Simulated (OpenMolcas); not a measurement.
# A workflow on CH3ClFIn (SMILES [CH3][In]([F])[Cl]), part 2 of 3

OpenMolcas 26.06.

### Step 5. An energy scan at SC-NEVPT2(2,2)/ANO-R1 (sfX2C, RICD fitting, pt2 variant SC-NEVPT2) (run 4)

The input, step4.inp:

```
>>> EXPORT MOLCAS_PRINT=2
>>> COPY $CurrDir/step2.RasOrb $Project.RasOrb
>>> ForEach K in (1, 2, 3, 4, 5, 6, 7, 8, 9)

&gateway
  coord=$CurrDir/point$K.xyz
  basis=ANO-R1
  group=NoSym
  ricd

&seward

&rasscf
  fileorb=$Project.RasOrb
  spin=1
  nactel=2 0 0
  inactive=41
  ras2=2
  orblisting=Nothing

&caspt2
  sc-nevpt2
  frozen=25
>>> EndDo
```

Run with:

```sh
$ export MOLCAS_MEM=1860
$ pymolcas step4.inp > step4.log
```

Log:

```text
--- Start Module: gateway ---

                                              &GATEWAY

                       available to each process: 1.9 GB of memory, 1 thread

++    Symmetry information:
      ---------------------

                    Character Table for C1

                             E
                    a        1  x, y, xy, Rz, z, xz, Ry, yz, Rx, I
--

++    Basis set information:
      ----------------------

      Basis set label: C.ANO-R...3S2P1D.

      Electronic valence basis set:
      ------------------
      Associated Effective Charge   6.000000 au
      Associated Actual Charge      6.000000 au
      Nuclear Model: Finite nucleus - Gaussian distribution
        Gaussian exponent, Xi/bohr**(-2):  6.80775E+08

      Shell  nPrim  nBasis  Cartesian Spherical Contaminant
         s      12       3        X
         p       7       2        X
         d       3       1                 X

      Basis set label: IN.ANO-R...6S5P3D1F.

      Electronic valence basis set:
      ------------------
      Associated Effective Charge  49.000000 au
      Associated Actual Charge     49.000000 au
      Nuclear Model: Finite nucleus - Gaussian distribution
        Gaussian exponent, Xi/bohr**(-2):  1.95486E+08

      Shell  nPrim  nBasis  Cartesian Spherical Contaminant
         s      23       6        X
         p      18       5        X
         d      12       3                 X
         f       6       1                 X

      Basis set label: F.ANO-R...3S2P1D.

      Electronic valence basis set:
      ------------------
      Associated Effective Charge   9.000000 au
      Associated Actual Charge      9.000000 au
      Nuclear Model: Finite nucleus - Gaussian distribution
        Gaussian exponent, Xi/bohr**(-2):  5.35469E+08

      Shell  nPrim  nBasis  Cartesian Spherical Contaminant
         s      13       3        X
         p       8       2        X
         d       4       1                 X

      Basis set label: CL.ANO-R...4S3P1D.

      Electronic valence basis set:
      ------------------
      Associated Effective Charge  17.000000 au
      Associated Actual Charge     17.000000 au
      Nuclear Model: Finite nucleus - Gaussian distribution
        Gaussian exponent, Xi/bohr**(-2):  3.84638E+08

      Shell  nPrim  nBasis  Cartesian Spherical Contaminant
         s      17       4        X
         p      11       3        X
         d       7       1                 X

      Basis set label: H.ANO-R...2S1P.

      Electronic valence basis set:
      ------------------
      Associated Effective Charge   1.000000 au
      Associated Actual Charge      1.000000 au
      Nuclear Model: Finite nucleus - Gaussian distribution
        Gaussian exponent, Xi/bohr**(-2):  2.12482E+09

      Shell  nPrim  nBasis  Cartesian Spherical Contaminant
         s       7       2        X
         p       4       1        X
--

++    Molecular structure info:
      -------------------------

                    ************************************************
                    **** Cartesian Coordinates / bohr, angstrom ****
                    ************************************************

     Center  Label                x              y              z                     x              y              z
        1      C1              -0.377397       1.745200       0.766711             -0.199710       0.923520       0.405726
        2      IN2              1.099991      -1.651583      -0.766991              0.582090      -0.873980      -0.405874
        3      F3               4.357708      -2.126887      -1.134781              2.306000      -1.125500      -0.600500
        4      CL4             -1.015369      -5.209181      -2.186553             -0.537310      -2.756580      -1.157074
        5      H5              -1.741968       2.541908      -0.552507             -0.921810       1.345120      -0.292374
        6      H6              -1.323205       1.318689       2.545321             -0.700210       0.697820       1.346926
        7      H7               1.166698       3.066118       1.083996              0.617390       1.622520       0.573626

                    ***************************************
                    *    InterNuclear Distances / bohr    *
                    ***************************************

               1 C1            2 IN2           3 F3            4 CL4           5 H5            6 H6
    1 C1       0.000000
    2 IN2      4.009121        0.000000
    3 F3       6.405463        3.312689        0.000000
    4 CL4      7.582361        4.375661        6.283050        0.000000
    5 H5       2.058430        5.070316        7.703425        7.954712        0.000000
    6 H6       2.059106        5.066143        7.595256        8.068363        3.356809        0.000000
    7 H7       2.056630        5.068265        6.486356        9.161795        3.378354        3.374700

               7 H7
    7 H7       0.000000

                    *******************************************
                    *    InterNuclear Distances / angstrom    *
                    *******************************************

[... 150 lines left out ...]
                                         RASSCF iterations: Energy and convergence statistics
[... 23 lines left out ...]
      conf/sym  11     Coeff  Weight
[... 24 lines left out ...]
      Final state energy(ies):
[... 110 lines left out ...]
      Spin density orbitals for root   1 are written to the SPDORB.1 file
[... 93 lines left out ...]
      Reference energy:       -6478.5123344430
[... 16 lines left out ...]
      Total energy:           -6479.3614173029
[... 312 lines left out ...]
      Convergence after 16 iterations
[... 16 lines left out ...]
      Natural orbitals and occupation numbers for root  1
[... 23 lines left out ...]
::    RASSCF root number  1 Total energy:  -6478.53186373
[... 118 lines left out ...]
 ###    WARNING: User changed nr of frozen orbitals.                         ###
[... 84 lines left out ...]
      Total energy:           -6479.3779508078
[... 15 lines left out ...]
      Reference weight:           0.81362
[... 318 lines left out ...]
      Note: transformation to natural orbitals
[... 12 lines left out ...]
      *                                                    Final results                                                     *
[... 20 lines left out ...]
      Von Neumann Entropy (Root   1) =  0.11742
[... 164 lines left out ...]
      Imaginary shift                            0.00
[... 40 lines left out ...]
      Reference weight:           0.81223
[... 27 lines left out ...]
::    SC-NEVPT2 Root  1     Total energy:  -6479.36289957
[... 307 lines left out ...]
      printout of CI-coefficients larger than  0.05 for root  1
[... 12 lines left out ...]
++    Final optimization conditions:
[... 46 lines left out ...]
      Dipole Moment (debye):
[... 151 lines left out ...]
 Compute H0 matrices for state    1
[... 29 lines left out ...]
  FINAL SC-NEVPT2 RESULT:
[... 237 lines left out ...]
      Nuclear repulsion energy =  433.48844332
[... 91 lines left out ...]
      energy=   -6478.439589
[... 15 lines left out ...]
      RASSCF energy for state  1                  -6478.43958940
[... 118 lines left out ...]
      Natural orbitals for root   1 are written to the RASORB.1 file
[... 92 lines left out ...]
  FINAL PC-NEVPT2 RESULT:
[... 15 lines left out ...]
      Reference energy:       -6478.4395893968
[... 304 lines left out ...]
                                         RASSCF iterations: Energy and convergence statistics
[... 23 lines left out ...]
      conf/sym  11     Coeff  Weight
[... 24 lines left out ...]
      Final state energy(ies):
[... 109 lines left out ...]
      Spin density orbitals for root   1 are written to the SPDORB.1 file
[... 93 lines left out ...]
      Reference energy:       -6478.4113139320
[... 16 lines left out ...]
      Total energy:           -6479.2336298177
[... 312 lines left out ...]
      Convergence after 14 iterations
[... 16 lines left out ...]
      Natural orbitals and occupation numbers for root  1
[... 23 lines left out ...]
::    RASSCF root number  1 Total energy:  -6478.40137137
[... 118 lines left out ...]
 ###    WARNING: User changed nr of frozen orbitals.                         ###
[... 84 lines left out ...]
      Total energy:           -6479.2179275452
[... 15 lines left out ...]
      Reference weight:           0.81499
[... 318 lines left out ...]
      Note: transformation to natural orbitals
[... 12 lines left out ...]
      *                                                    Final results                                                     *
[... 20 lines left out ...]
      Von Neumann Entropy (Root   1) =  0.99229
[... 164 lines left out ...]
      Imaginary shift                            0.00
[... 40 lines left out ...]
      Reference weight:           0.81525
[... 27 lines left out ...]
::    SC-NEVPT2 Root  1     Total energy:  -6479.21375775
[... 307 lines left out ...]
      printout of CI-coefficients larger than  0.05 for root  1
[... 12 lines left out ...]
++    Final optimization conditions:
[... 46 lines left out ...]
      Dipole Moment (debye):
[... 58 lines left out ...]
      NBO located      1.000 non-bonded electrons on atom IN2
      NBO located      1.000 non-bonded electrons on atom IN2
      NBO located      1.000 non-bonded electrons on atom IN2
      NBO located      1.000 non-bonded electrons on atom IN2
      NBO located      1.000 non-bonded electrons on atom F3
      NBO located      1.001 non-bonded electrons on atom F3
      NBO located      1.016 non-bonded electrons on atom F3
      NBO located      0.999 non-bonded electrons on atom CL4
      NBO located      1.000 non-bonded electrons on atom CL4
      NBO located      1.000 non-bonded electrons on atom CL4
      NBO located      1.000 non-bonded electrons on atom CL4
      NBO located      1.000 non-bonded electrons on atom CL4
      The remaining   10.548 electrons are to be considered as diffuse
--

--

      Average orbitals are written to the RASORB file
      Natural orbitals for root   1 are written to the RASORB.1 file
      Spin density orbitals for root   1 are written to the SPDORB.1 file

--- Stop Module: rasscf /rc=_RC_ALL_IS_WELL_ ---
--- Module rasscf spent 12 seconds ---

--- Start Module: caspt2 ---

                                              &CASPT2

                       available to each process: 1.9 GB of memory, 1 thread

 ###############################################################################
 ###    WARNING: User changed nr of frozen orbitals.                         ###
 ###############################################################################

++    Wave function specifications:
      -----------------------------

      Number of closed shell electrons          32
      Number of electrons in active shells       2
      Max number of holes in RAS1 space          0
      Max number of electrons in RAS3 space      0
      Number of inactive orbitals               16
      Number of active orbitals                  2
      Number of secondary orbitals              61
      Spin quantum number                      0.0
      State symmetry                             1
      Number of CSFs                             3
      Number of CASSCF root(s) available         1
      NEVPT2 state passed to geometry opt.       1
      A file JOBMIX will be created
      This is a CASSCF or RASSCF reference function
--

++    Orbital specifications:
      -----------------------

      Symmetry species                           1
                                                 a
      Frozen orbitals                           25
      Inactive orbitals                         16
      Active orbitals                            2
      Secondary orbitals                        61
      Deleted orbitals                           0
      Number of basis functions                104
--

++    NEVPT2 specifications:
      ----------------------

      Type of calculation                        SS-NEVPT2
      Internal contraction for energies          partially and strongly contracted
                                                 (PC-NEVPT2 and SC-NEVPT2)
      Denominator threshold for SC-NEVPT2        1.00E-09
      Fock operator                              state-specific
      0th-order Hamiltonian                      DYALL
      IPEA shift                                 0.00
      Real shift                                 0.00
      Imaginary shift                            0.00
      The input orbitals will be transformed to quasi-canonical
--

--------------------------------------------------------------------------------
 Estimated memory requirements:
  POLY3 :                   250070
  RHS:                      789316
  SIGMA :                   764352
  PRPCTL:                        0
 Available workspace:    232485298

++ NEVPT2 computation for group   1

********************************************************************************
 Multi-State initialization phase begins for group   1
--------------------------------------------------------------------------------
********************************************************************************
 Compute H0 matrices for state    1
--------------------------------------------------------------------------------
--------------------------------------------------------------------------------
 H0 matrices have been computed.

********************************************************************************
  NEVPT2 EQUATION SOLUTION
--------------------------------------------------------------------------------

  Total nr of NEVPT2 parameters:
   Before reduction:      643535
   After  reduction:      633165

 Variance of |WF0>:       3.6471785606
-----------------------------------------------------------------------------------------------------------------------------

  FINAL PC-NEVPT2 RESULT:

      Reference energy:       -6478.3983436704
      E2 (Non-variational):      -0.8145026122
      E2 (Variational):          -0.8145026122
      Total energy:           -6479.2128462826
      Residual norm:              0.0000000000
      Reference weight:           0.81530

      Contributions to the PC-NEVPT2 correlation energy
      Active & Virtual Only:         -0.0000034491
      One Inactive Excited:          -0.0797185153
      Two Inactive Excited:          -0.7347806479

  FINAL SC-NEVPT2 RESULT:

      Reference energy:       -6478.3983436704
      E2 (Non-variational):      -0.8145010106
      E2 (Variational):          -0.8145010106
      Total energy:           -6479.2128446811
      Residual norm:              0.0000000000
      Reference weight:           0.81531

      Contributions to the SC-NEVPT2 correlation energy
      Active & Virtual only:         -0.0000034713
      One Inactive Excited:          -0.0797168951
      Two Inactive Excited:          -0.7347806443

   (Skip denominator check etc. with SC-NEVPT2 wavefunction)

   (Skipping property calculation,
    use PROP keyword to activate)
--

  Total SC-NEVPT2 energies:
::    SC-NEVPT2 Root  1     Total energy:  -6479.21284468

  A NEW JOBIPH FILE NAMED 'JOBMIX' IS PREPARED.
********************************************************************************
--- Stop Module: caspt2 /rc=_RC_ALL_IS_WELL_ ---
--- Module caspt2 spent 3 seconds ---

>>> END FOREACH

.##################.
.# Happy landing! #.
.##################.

    Timing: Wall=332.03 User=304.81 System=25.60
```

It took 5.6 min on 1 thread of AMD EPYC 7R43 (Zen 3), shared host; peak memory 0.28 GiB.

The scan, from its lowest point:

```tsv
F3–In2 (Å)	energy (kJ/mol)
1.753	43.0
1.947	0.0
2.142	39.1
2.434	139.8
2.824	271.7
3.310	378.5
3.895	419.8
4.674	430.7
5.842	433.0
```

(Part 2 of 3 ends here.)
